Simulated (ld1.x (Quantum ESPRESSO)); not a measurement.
**P: generating and testing an ultrasoft potential**

Aim: build the potential from the settings below, then test how well it stands in for the atom: other configurations, scattering, ghost states and the plane-wave cutoff that it needs.

Method: ld1.x (Quantum ESPRESSO) 7.5, LDA (PW92), scalar-relativistic.

## Step 1: Settings

The settings as typed:

* element: phosphorus (P, Z = 15)
* type: ultrasoft
* frozen core: [He]
* valence charge: 13
* reference configuration: 2s2 2p6 3s2 3p3
* partial waves: 2s (bound): rcut 0.85, rcutus 1.00 bohr; 3s (bound): rcut 0.85, rcutus 1.00 bohr; 2p (bound): rcut 0.70, rcutus 0.85 bohr; 3p (bound): rcut 0.70, rcutus 0.85 bohr; 3d channel at 0.3 Ry: rcut 0.65, rcutus 0.90 bohr; 3d channel at 1.25 Ry: rcut 0.65, rcutus 0.90 bohr
* local potential: all-electron potential smoothed inside 0.95 bohr (lloc = -2)
* core correction: a·sin(br)/r model core inside 0.75 bohr
* augmentation charge: PSQ, inside the norm-conserving radii

An earlier all-electron run gives the scale for the radii.

All-electron outer shells of the reference configuration (LDA (PW92), scalar-relativistic, ld1.x):

```
shell  level (eV)  outermost node (bohr)  outermost maximum (bohr)
   1s    -2076.06                      –                      0.07
   2s     -173.15                   0.14                      0.42
   2p     -124.52                      –                      0.35
   3s      -14.02                   0.66                      1.56
   3p       -5.60                   0.64                      1.83
```

## Step 2: The generation run

The input, P.in:

```
 &input
   title='P', zed=15., rel=1, dft='PW', iswitch=3,
   config='[Ne] 3s2 3p3 3d-2',
   nld=3, rlderiv=1.10, eminld=-15.0, emaxld=5.0, deld=0.04
 /
 &inputp
   pseudotype=3, tm=.true., lloc=-2, rcloc=0.95,
   nlcc=.true., rcore=0.75,
   which_augfun='PSQ', rmatch_augfun_nc=.true.,
   file_pseudopw='P.UPF', file_wfcaegen='ae.wfc', file_wfcncgen='nc.wfc', file_beta='beta', file_chi='chi', file_wfcusgen='us.wfc'
 /
6
2S  1  0   2.00   0.00  0.85  1.00  0.0
3S  2  0   2.00   0.00  0.85  1.00  0.0
2P  2  1   6.00   0.00  0.70  0.85  0.0
3P  3  1   3.00   0.00  0.70  0.85  0.0
3D  3  2  -2.00   0.30  0.65  0.90  0.0
3D  3  2  -2.00   1.25  0.65  0.90  0.0
 &test
   configts(1)='2s2 2p6 3s2 3p3'
 /
```

Command:

```sh
$ ld1.x < P.in > P.out
```

The output, P.out (without the banner and most projector matrices):

```text
     Program LD1 v.7.5
     --------------------------- All-electron run ----------------------------

     P
     scalar relativistic calculation

     atomic number is 15.00
     dft =PW   lsd =0 sic =0 latt =0  beta=0.20 tr2=1.0E-14
     Exchange-correlation= PW
                           (   1   4   0   0   0   0   0)
     mesh =1147 r(mesh) = 101.18493 a.u. xmin = -7.00 dx = 0.01250
     1 Ry =  13.60569312 eV, c = 137.03599908

     n l     nl                  e(Ry)          e(Ha)          e(eV)
     1 0     1S 1( 2.00)      -152.5876       -76.2938     -2076.0607
     2 0     2S 1( 2.00)       -12.7261        -6.3630      -173.1468
     2 1     2P 1( 6.00)        -9.1519        -4.5759      -124.5176
     3 0     3S 1( 2.00)        -1.0302        -0.5151       -14.0165
     3 1     3P 1( 3.00)        -0.4114        -0.2057        -5.5968

     final scf error:  8.3E-15 reached in  25 iterations

     Etot =    -681.576847 Ry,    -340.788423 Ha,   -9273.325416 eV

     Ekin =     683.091813 Ry,     341.545906 Ha,    9293.937579 eV
     Encl =   -1627.778951 Ry,    -813.889475 Ha,  -22147.060873 eV
     Eh   =     306.790082 Ry,     153.395041 Ha,    4174.091708 eV
     Exc  =     -43.679791 Ry,     -21.839895 Ha,    -594.293830 eV

     normalization and overlap integrals

     s(1S/1S) =  1.000000  <r> =   0.1039  <r2> =    0.0145  r(max) =   0.0675
     s(2S/2S) =  1.000000  <r> =   0.5220  <r2> =    0.3251  r(max) =   0.4187
     s(2P/2P) =  1.000000  <r> =   0.4863  <r2> =    0.2972  r(max) =   0.3515
     s(3S/3S) =  1.000000  <r> =   1.8933  <r2> =    4.1834  r(max) =   1.5557
     s(3P/3P) =  1.000000  <r> =   2.3727  <r2> =    6.7914  r(max) =   1.8302

     ------------------------ End of All-electron run ------------------------

     --------------------- Generating US pseudopotential ---------------------

      Generating local potential from pseudized AE potential:
      Matching radius rcloc =   0.9500
      Enforcing V''(0)=0 (lloc=-2)

      Local pseudo, rcloc= 0.944 Estimated cut-off energy=    34.25 Ry

      Computing core charge for nlcc:

       r > 0.75 : true rho core
       r < 0.75 : rho core = a sin(br)/r    a=   0.00  b=   3.94

      Integrated core pseudo-charge :   0.00
      Wfc-us  2S rcutus= 0.992  Estimated cut-off energy=    55.09 Ry
      Wfc-us  3S rcutus= 0.992  Estimated cut-off energy=   116.48 Ry
      Wfc-us  2P rcutus= 0.854  Estimated cut-off energy=   113.35 Ry
      Wfc-us  3P rcutus= 0.854  Estimated cut-off energy=   218.25 Ry
      Wfc-us  3D rcutus= 0.898  Estimated cut-off energy=   130.02 Ry
      Wfc-us  3D rcutus= 0.898  Estimated cut-off energy=   131.12 Ry

     Q pseudized with Bessel functions
     Expected ecutrho=     841.7396 due to l1=  2   l2=  2

       Warning: n=1, l=0 expected 0 nodes, found 1
       Setting wfc to zero for this iteration
       (This warning will only be printed once per wavefunction)

     ------------------- End of pseudopotential generation -------------------

     [... the all-electron block is printed once more ...]


     Computing logarithmic derivative in   1.10320

       Warning: n=2, l=1 expected 0 nodes, found 1
       Setting wfc to zero for this iteration
       (This warning will only be printed once per wavefunction)

     Computing logarithmic derivative in   1.10320
     Computing the partial wave expansion
     R is outside the sphere for l=    0 j= 0.00
     R is outside the sphere for l=    0 j= 0.00
     R is outside the sphere for l=    1 j= 0.00
     R is outside the sphere for l=    1 j= 0.00
     R is outside the sphere for l=    2 j= 0.00
     R is outside the sphere for l=    2 j= 0.00

     ---------------------- Testing the pseudopotential ----------------------

     P
     scalar relativistic calculation

     atomic number is 15.00   valence charge is 13.00
     dft =PW   lsd =0 sic =0 latt =0  beta=0.20 tr2=1.0E-14
     mesh =1147 r(mesh) = 101.18493 xmin = -7.00 dx = 0.01250

     n l     nl             e AE (Ry)        e PS (Ry)    De AE-PS (Ry)
     1 0     2S   1( 2.00)      -12.72605      -12.72560       -0.00046
     2 1     2P   1( 6.00)       -9.15187       -9.15143       -0.00044
     2 0     3S   1( 2.00)       -1.03020       -1.03015       -0.00005
     3 1     3P   1( 3.00)       -0.41135       -0.41131       -0.00005

     eps = 1.8E-15  iter =  6

     Etot =    -681.576847 Ry,    -340.788423 Ha,   -9273.325416 eV
     Etotps =  -252.516225 Ry,    -126.258113 Ha,   -3435.658270 eV

     Ekin =      92.442949 Ry,      46.221475 Ha,    1257.750398 eV
     Encl =    -433.791734 Ry,    -216.895867 Ha,   -5902.037207 eV
     Ehrt =     176.950963 Ry,      88.475481 Ha,    2407.540500 eV
     Ecxc =     -25.449302 Ry,     -12.724651 Ha,    -346.255397 eV
     (Ecc =      -0.000001 Ry,      -0.000000 Ha,      -0.000013 eV)
     Epseu=     -62.669102 Ry,     -31.334551 Ha,    -852.656564 eV

     ---------------------- End of pseudopotential test ----------------------
```

Run time: 2.5 s. Hardware: 1 thread of Intel Xeon Platinum 8488C, shared host. (Generation and the later configuration tests together.)

All-electron and pseudo partial waves u(r) = r·R(r), from the program's wave files:

```csv
r (bohr),3s AE,3s PS
0.050,-0.2025,0.2259
0.100,-0.1211,0.4352
0.150,0.0378,0.6130
0.200,0.1881,0.7474
0.250,0.2982,0.8308
0.300,0.3613,0.8605
0.350,0.3811,0.8383
0.400,0.3651,0.7704
0.450,0.3218,0.6661
0.500,0.2588,0.5365
0.550,0.1826,0.3932
0.600,0.0986,0.2470
0.650,0.0110,0.1065
0.700,-0.0770,-0.0222
0.750,-0.1630,-0.1361
0.800,-0.2452,-0.2348
0.850,-0.3225,-0.3198
0.900,-0.3940,-0.3938
0.950,-0.4593,-0.4593
1.000,-0.5181,-0.5181
1.050,-0.5705,-0.5705
1.100,-0.6165,-0.6165
1.150,-0.6563,-0.6563
1.200,-0.6902,-0.6902
1.250,-0.7185,-0.7185
1.300,-0.7416,-0.7416
```

## Step 3: Configuration tests

The input, P.test.in:

```
 &input
   title='P', zed=15., rel=1, dft='PW', iswitch=2,
   config='[Ne] 3s2 3p3 3d-2'
 /
 &test
   file_pseudo='P.UPF', nconf=10,
   configts(1)='2s2 2p6 3s2 3p3',
   configts(2)='2s2 2p6 3s2 3p2',
   configts(3)='2s2 2p6 3s2 3p1',
   configts(4)='2s2 2p6 3s2 3p0',
   configts(5)='2s2 2p6 3s1 3p4',
   configts(6)='2s1 2p6 3s2 3p3',
   configts(7)='2s2 2p6 3s0 3p5',
   configts(8)='2s2 2p6 3s2 3p3.3',
   configts(9)='2s2 2p6 3s2 3p3', lsdts(9)=1,
   configts(10)='2s2 2p6 3s2 3p2', lsdts(10)=1
 /
```

Command:

```sh
$ ld1.x < P.test.in > P.test.out
```

P.test.out, the pseudopotential blocks, each with the warnings that came before it:

```text
     Warning: n=1, l=0 expected 0 nodes, found 1
     Warning: n=2, l=1 expected 0 nodes, found 1
     ---------------------- Testing the pseudopotential ----------------------

     P
     scalar relativistic calculation

     atomic number is 15.00   valence charge is 13.00
     dft =PW   lsd =0 sic =0 latt =0  beta=0.20 tr2=1.0E-14
     mesh =1147 r(mesh) = 101.18493 xmin = -7.00 dx = 0.01250

     n l     nl             e AE (Ry)        e PS (Ry)    De AE-PS (Ry)
     1 0     2S   1( 2.00)      -12.72605      -12.72560       -0.00046
     2 1     2P   1( 6.00)       -9.15187       -9.15143       -0.00044
     2 0     3S   1( 2.00)       -1.03020       -1.03015       -0.00005
     3 1     3P   1( 3.00)       -0.41135       -0.41131       -0.00005

     eps = 1.8E-15  iter =  6

     Etot =    -681.576847 Ry,    -340.788423 Ha,   -9273.325416 eV
     Etotps =  -252.516225 Ry,    -126.258113 Ha,   -3435.658270 eV

     Ekin =      92.442949 Ry,      46.221475 Ha,    1257.750398 eV
     Encl =    -433.791734 Ry,    -216.895867 Ha,   -5902.037207 eV
     Ehrt =     176.950963 Ry,      88.475481 Ha,    2407.540500 eV
     Ecxc =     -25.449302 Ry,     -12.724651 Ha,    -346.255397 eV
     (Ecc =      -0.000001 Ry,      -0.000000 Ha,      -0.000013 eV)
     Epseu=     -62.669102 Ry,     -31.334551 Ha,    -852.656564 eV

     ---------------------- End of pseudopotential test ----------------------
```

9 tests gave no usable energy difference (2s2 2p6 3s2 3p2; 2s2 2p6 3s2 3p1; 2s2 2p6 3s2 3p0; 2s2 2p6 3s1 3p4; others); the test run stopped with "negative rho".

## Step 4: Logarithmic derivatives

Taken from the files of the generation run. The phase is arctan(r·u′/u) with u = r·R, unwrapped, with energies in Ry. A pole is an energy at which the radial function vanishes at the test radius. The pseudo phase is shifted by a multiple of π to meet the all-electron one at the reference energy. Levels narrower than the energy grid can be missing from the poles. The last column is the largest difference on the grid between −1 and +1 Ry.

| channel | radius (bohr) | reference (Ry) | poles AE | poles PS | window around the reference with phases within 0.05 rad (Ry) | largest difference near zero (rad) |
| --- | --- | --- | --- | --- | --- | --- |
| s | 1.10 | -1.03 | -11.96 | -11.96 | the whole range | 0.000 |
| p | 1.10 | -0.41 | -8.45 | -8.45 | the whole range | 0.000 |
| d | 1.10 | 0.30 | none | none | the whole range | 0.000 |

Phases (rad) along the scan:

```csv
E (Ry),s AE,s PS,d AE,d PS
-15.00,1.127,1.126,1.342,1.341
-14.04,0.867,0.867,1.334,1.334
-13.08,-0.825,-0.825,1.326,1.326
-12.12,-1.536,-1.536,1.318,1.317
-11.16,-1.675,-1.675,1.308,1.308
-10.20,-1.738,-1.738,1.297,1.297
-9.24,-1.778,-1.778,1.284,1.284
-8.28,-1.811,-1.811,1.270,1.270
-7.32,-1.841,-1.841,1.254,1.254
-6.36,-1.871,-1.871,1.235,1.235
-5.40,-1.902,-1.903,1.213,1.213
-4.44,-1.938,-1.938,1.186,1.185
-3.48,-1.980,-1.980,1.152,1.152
-2.52,-2.032,-2.032,1.110,1.110
-1.56,-2.097,-2.097,1.055,1.055
-0.60,-2.183,-2.183,0.980,0.980
0.36,-2.302,-2.302,0.873,0.873
1.32,-2.473,-2.473,0.713,0.713
2.28,-2.720,-2.723,0.461,0.461
3.24,-3.060,-3.065,0.080,0.079
4.20,-3.445,-3.453,-0.383,-0.385
```

## Step 5: Plane-wave convergence, by spherical Bessel functions

This step uses the generator's waves and projectors in a separate script. Basis: spherical Bessel functions vanishing at 20 bohr, q² up to the cutoff; potential fixed at the reference.

All-electron valence levels (Ry): 2s -12.7261, 3s -1.0302, 2p -9.1519, 3p -0.4113. The lowest levels of each channel (Ry) by cutoff; the last column sums, over occupied levels, occupation times the distance from the level at 400 Ry. A positive value at high cutoff is not a bound level.

```csv
cutoff (Ry),s #1,s #2,p #1,p #2,d #1,f #1,Σ f·Δε (mRy)
8,-9.8858,-0.4633,-2.1718,-0.0164,0.0657,0.1151,49880.4
25,-12.4631,-0.7839,-7.1445,-0.1857,0.0653,0.1151,13740.8
50,-12.7203,-0.9138,-8.8569,-0.2813,0.0652,0.1151,2405.1
100,-12.7258,-1.0281,-9.1469,-0.3403,0.0651,0.1151,248.7
180,-12.7261,-1.0303,-9.1515,-0.4097,0.0651,0.1151,8.0
300,-12.7261,-1.0304,-9.1519,-0.4113,0.0651,0.1151,0.5
400,-12.7262,-1.0304,-9.1519,-0.4114,0.0651,0.1151,0.0
```

The sum stays within 10 mRy from 180 Ry and within 1 mRy from 300 Ry. The sum leaves out empty levels, which can need more. Ghost test: no level below the all-electron spectrum of its channel (s, p, d, f tested).

## Step 6: Outcome

| quantity | value |
| --- | --- |
| cutoffs for 10 and 1 mRy, occupied levels | 180 Ry and 300 Ry |
| bound ghosts | none found |
| configuration tests | no usable energy difference |
| largest phase difference near zero energy, channels read | 0.000 rad |
| lowest eigenvalue of the overlap (Bessel basis) | 0.121 (s) |
| density cutoff estimated by the generator | 842 Ry |

What this shows: The test run broke off, so later configurations gave nothing; no test gave an energy difference. By its cutoff, 180 Ry for the looser tolerance, it is very hard. The slowest occupied level is 3p: taken alone it needs 200 Ry to come within 1 mRy, against 160 Ry for 2p. It is free of bound ghosts as far as tested. Near zero energy the phases of the channels with partial waves agree within 0.001 rad.
